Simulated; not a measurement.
**LuAs: how the settings move a single-point run**

Question: which choices in the input matter for LuAs?

Method: reference: DFT, r2SCAN, plane waves, PAW.

5 further runs of the same task are left out: 1 for a known fault of the program, 4 that didn't finish.

### Step 1. The system as given

It takes space group Fm-3m (No. 225, cubic). Conventional cell: a = 5.679 Å, b = 5.679 Å, c = 5.679 Å, α = 90.00°, β = 90.00°, γ = 90.00°. Around Lu (site symmetry m-3m) lie 6 As at 2.84 Å. Around As (site symmetry m-3m) lie 6 Lu at 2.84 Å.

Structure file:

```cif
data_structure
_symmetry_space_group_name_H-M 'P 1'
_symmetry_Int_Tables_number 1
_cell_length_a 4.0154
_cell_length_b 4.0154
_cell_length_c 4.0154
_cell_angle_alpha 60.000
_cell_angle_beta 60.000
_cell_angle_gamma 60.000
_cell_volume 45.78
loop_
_atom_site_label
_atom_site_type_symbol
_atom_site_fract_x
_atom_site_fract_y
_atom_site_fract_z
_atom_site_occupancy
Lu1 Lu 0.00000 0.00000 0.00000 1
As1 As 0.50000 0.50000 0.50000 1
```

### Step 2. The reference run

File input.yaml:

```yaml
crystal:
  lattice:
    - [0.0, 2.83928503, 2.83928503]
    - [2.83928503, 0.0, 2.83928503]
    - [2.83928503, 2.83928503, 0.0]
  atoms:
    - { symbol: Lu, position: [0.0, 0.0, 0.0] }
    - { symbol: As, position: [0.5, 0.5, 0.5] }
kpoints:
  mp_grid: { grid: [6, 6, 6] }
hamiltonian:
  xc: r2scan
scf:
  occupations: { method: fermi_dirac, width: 0.02 }
  n_extra_bands: 4
output:
  forces: true
  stress: true
  eigenvalues: true
  write_density: true
  write_potential: true
  elf: true
  volumetric_format: npy
```

Run with:

```console
$ dft run input.yaml --threads 4 --pin off --max-ram 3686MiB --backend cpu --events-out ev --progress --plain --runs-dir out
```

From the output:

```text
[...]
Basis set: ecut = 500 eV, 1211 PW (Γ), exchange–correlation on 120×120×120 points (64 copies of the dense FFT grid, shifted against one another)
[...]
k-points: 16 of 216
[...]
SCF iter   1: F=—  HF=-19611.685824 eV  |F-HF|=—  |Δ(HF+E_count)|=         —  Δρ=9.12e-3  dr2=4.00e-2  dr2_τ=1.77e-2  ethr=1.77e-3  ⟨swp⟩=5.1  Hψ=1856  notcnv=0
preconditioner: auto → none  [insulator: Δε(μ)=0.397 eV  Ē_g=13.886 eV  σ=0.020 eV  W_gap=1.00  n_scr=14 (ndim 8)  ℏωp=29.0 eV  f_vac=0.000  D(μ)=0.00/eV (n_scr^D=0)  ε∞_Penn≈5.4]
SCF iter   2: F=—  HF=-19611.697136 eV  |F-HF|=—  |Δ(HF+E_count)|=   1.13e-2  Δρ=6.86e-3  dr2=1.29e-2  dr2_τ=3.20e-3  ethr=1.00e-4  ⟨swp⟩=3.9  Hψ=1308  notcnv=0  defer=1
[...]
SCF iter   6: F=—  HF=-19611.684044 eV  |F-HF|=—  |Δ(HF+E_count)|=   2.40e-6  Δρ=2.37e-5  dr2=9.45e-8  dr2_τ=2.19e-8  ethr=2.50e-10  ⟨swp⟩=11.3  Hψ=3946  notcnv=0
SCF iter   7: F=-19611.684044 eV  HF=-19611.684044 eV  |F-HF|=5.85e-9  |Δ(HF+E_count)|=   1.09e-7  Δρ=4.57e-6  dr2=5.03e-9  dr2_τ=1.05e-9  ethr=2.36e-10  ⟨swp⟩=9.9  Hψ=2898  notcnv=0
[...]
SCF converged after 7 iterations
Free energy (F): -19611.684044 eV
[...]
E sigma→0 (E₀):  -19611.684043 eV
[...]
Fermi energy:    13.311083 eV
[...]
  P = ⅓ Tr σ = -0.0472 GPa (-0.472 kbar)
[...]
```

Wall time 4.3 s (4 threads of an x86-64 CPU, shared host); peak memory 0.48 GiB.

### Step 3. Variant: ecutrho_ratio 12

Changes to input.yaml since step 2:

```diff
@@ -15,2 +15,3 @@
   n_extra_bands: 4
+  max_iter: 86
 output:
@@ -19,5 +20,3 @@
   eigenvalues: true
-  write_density: true
-  write_potential: true
-  elf: true
-  volumetric_format: npy
+basis:
+  ecutrho_ratio: 12
```

Run with:

```console
$ dft run input.yaml --threads 4 --pin off --max-ram 3686MiB --backend cpu --events-out ev --progress --plain --runs-dir out
```

The program printed, shortened:

```text
Warning: RAYON_NUM_THREADS=4 ignored (pool sized by the plan → 4); use --threads N
scf.n_extra_bands = 4 over 20 filled bands (N_el = 40.0): the run solves 24 bands
[...]
Pseudopotentials: kind: paw
Pseudopotential: Lu, paw, valence charge 25, recommended cutoff 500 eV (meta_gga), Lu.paw
Pseudopotential: As, paw, valence charge 15, recommended cutoff 500 eV (meta_gga), As.paw
Functional definition: r2SCAN
[...]
Crystal: 2 atoms, lattice volume = 45.778 Å³
Basis set: ecut = 500 eV, 1211 PW (Γ), exchange–correlation on 216×216×216 points (64 copies of the dense FFT grid, shifted against one another)
Bands: 24, of which v1, the nominal top of the filled ones, is band 20 counted from 1 (19 counted from 0)
Symmetry: 48 space group operations
Space group: Fm-3m (ITA 225), of the structure as read, at distance tolerance 3.6e-5 Å
k-points: 16 of 216
[...]
SCF iter   1: F=—  HF=-19611.685818 eV  |F-HF|=—  |Δ(HF+E_count)|=         —  Δρ=9.12e-3  dr2=4.00e-2  dr2_τ=1.77e-2  ethr=1.77e-3  ⟨swp⟩=5.1  Hψ=1856  notcnv=0
[...]
SCF iter   7: F=-19611.684044 eV  HF=-19611.684044 eV  |F-HF|=4.12e-9  |Δ(HF+E_count)|=   1.09e-7  Δρ=4.60e-6  dr2=4.82e-9  dr2_τ=8.39e-10  ethr=2.16e-10  ⟨swp⟩=5.4  Hψ=1692  notcnv=0
[...]
SCF converged after 7 iterations
Free energy (F): -19611.684044 eV
[...]
E sigma→0 (E₀):  -19611.684043 eV
Entropy (-TS):   -0.000001 eV (-0.000 meV/atom)
Fermi energy:    13.311083 eV
[...]
--- Forces (eV/Å), atoms counted from 1 ---
  atom   1  Lu    -0.00000000    -0.00000000    -0.00000000
  atom   2  As     0.00000000    -0.00000000     0.00000000
[...]
--- Stress (GPa, compression-positive) ---
       -0.047186      -0.000000      -0.000000
       -0.000000      -0.047186      -0.000000
       -0.000000       0.000000      -0.047186
  P = ⅓ Tr σ = -0.0472 GPa (-0.472 kbar)
--- Band table (eV; the first three rows and the last of 16) ---
  k-point 0: bands = ["-44.3890", "-21.7460", "-21.7460", "-21.7287", "-21.7287", "-21.7287", "-14.3847", "-14.3847", "-14.3847", "1.3276", "8.4089", "8.4089", "8.4089", "8.4562", "8.4983", "8.4983", "8.4983", "13.9380", "13.9380", "13.9380", "15.1788", "15.1788", "15.1788", "16.0070"]
[...]
```

Wall time 6.8 s (4 threads of an x86-64 CPU, shared host); peak memory 1.1 GiB.

Changing the numerical grids hardly moves the energy: 0.0 meV/atom.

### Step 4. Changed: xc pbesol

Changes to input.yaml since step 2:

```diff
@@ -11,3 +11,3 @@
 hamiltonian:
-  xc: r2scan
+  xc: pbesol
 scf:
@@ -19,5 +19 @@
   eigenvalues: true
-  write_density: true
-  write_potential: true
-  elf: true
-  volumetric_format: npy
```

Run with:

```console
$ dft run input.yaml --threads 4 --pin off --max-ram 3686MiB --backend cpu --events-out ev --progress --plain --runs-dir out
```

The program printed, shortened:

```text
Warning: RAYON_NUM_THREADS=4 ignored (pool sized by the plan → 4); use --threads N
scf.n_extra_bands = 4 over 20 filled bands (N_el = 40.0): the run solves 24 bands
[...]
[... 1 set-up line as earlier in the session ...]
Pseudopotential: Lu, paw, valence charge 25, recommended cutoff 420 eV (normal), Lu.paw
Pseudopotential: As, paw, valence charge 15, recommended cutoff 420 eV (normal), As.paw
Functional definition: PBEsol
[...]
Crystal: 2 atoms, lattice volume = 45.778 Å³
Basis set: ecut = 420 eV, 893 PW (Γ), exchange–correlation on 54×54×54 points (8 copies of the dense FFT grid, shifted against one another)
Bands: 24, of which v1, the nominal top of the filled ones, is band 20 counted from 1 (19 counted from 0)
[... 2 set-up lines as earlier in the session ...]
k-points: 16 of 216
[...]
SCF iter   1: F=—  HF=-19427.420688 eV  |F-HF|=—  |Δ(HF+E_count)|=         —  Δρ=1.37e-3  dr2=5.47e-4  ethr=1.77e-3  ⟨swp⟩=5.1  Hψ=1823  notcnv=0
[...]
SCF iter   6: F=-19427.418211 eV  HF=-19427.418211 eV  |F-HF|=4.55e-10  |Δ(HF+E_count)|=   2.07e-7  Δρ=9.70e-6  dr2=1.28e-8  ethr=2.50e-10  ⟨swp⟩=6.3  Hψ=2494  notcnv=0
[...]
SCF converged after 6 iterations
Free energy (F): -19427.418211 eV
[...]
E sigma→0 (E₀):  -19427.418062 eV
Entropy (-TS):   -0.000297 eV (-0.149 meV/atom)
Fermi energy:    13.102379 eV
[...]
--- Forces (eV/Å), atoms counted from 1 ---
  atom   1  Lu    -0.00000000     0.00000000     0.00000000
  atom   2  As     0.00000000    -0.00000000     0.00000000
[...]
--- Stress (GPa, compression-positive) ---
       -2.669641      -0.000000      -0.000000
       -0.000000      -2.669641      -0.000000
       -0.000000      -0.000000      -2.669641
  P = ⅓ Tr σ = -2.6696 GPa (-26.696 kbar)
--- Band table (eV; the first three rows and the last of 16) ---
[... band rows left out ...]
[...]
```

Run time: 2.1 s. Hardware: 4 threads of an x86-64 CPU, shared host; peak memory 0.36 GiB.

After a change of functional the difference of the totals has no physical meaning; the pressure goes from 0.0 to -2.7 GPa. At this fixed cell a lower pressure means that this functional prefers a smaller volume than the reference.

### Step 5. Side by side

| run | ending | energy change | pressure (GPa) | gap (eV) | force (eV/Å) | cycles | time |
| --- | --- | --- | --- | --- | --- | --- | --- |
| reference | converged | 0 | 0.0 | 0.00 | 0.00 | 7 | 4.3 s |
| 1: ecutrho_ratio 12 | converged | 0.0 meV/atom | 0.0 | 0.00 | 0.00 | 7 | 6.8 s |
| 2: xc pbesol | converged | not comparable | -2.7 | 0.00 | 0.00 | 6 | 2.1 s |

Times don't compare one to one where runs were asked for different outputs or read a saved state (see the inputs); cycles may leave out searches for a lower state.

Residual by cycle in the longest SCF loop of each run; runs are numbered as in the table. The quantity is the density residual dr2, in eV.

```
cycle  reference    run 1   run 2
    1       0.04     0.04  5.5e-4
    2     0.0129   0.0129  1.0e-4
    3    0.00131  0.00131  4.1e-5
    4     2.4e-4   2.4e-4  1.1e-5
    5     3.6e-6   3.5e-6  5.7e-7
    6     9.5e-8   8.7e-8  1.3e-8
    7     5.0e-9   4.8e-9       -
```

What this shows: «ecutrho_ratio 12» leaves the energy as it was. The pressure spans -2.7 to 0.0 GPa over the reference and the converged variants. Of the variants the dearest is «ecutrho_ratio 12» (6.8 s), the cheapest «xc pbesol» (2.1 s), on a shared host.
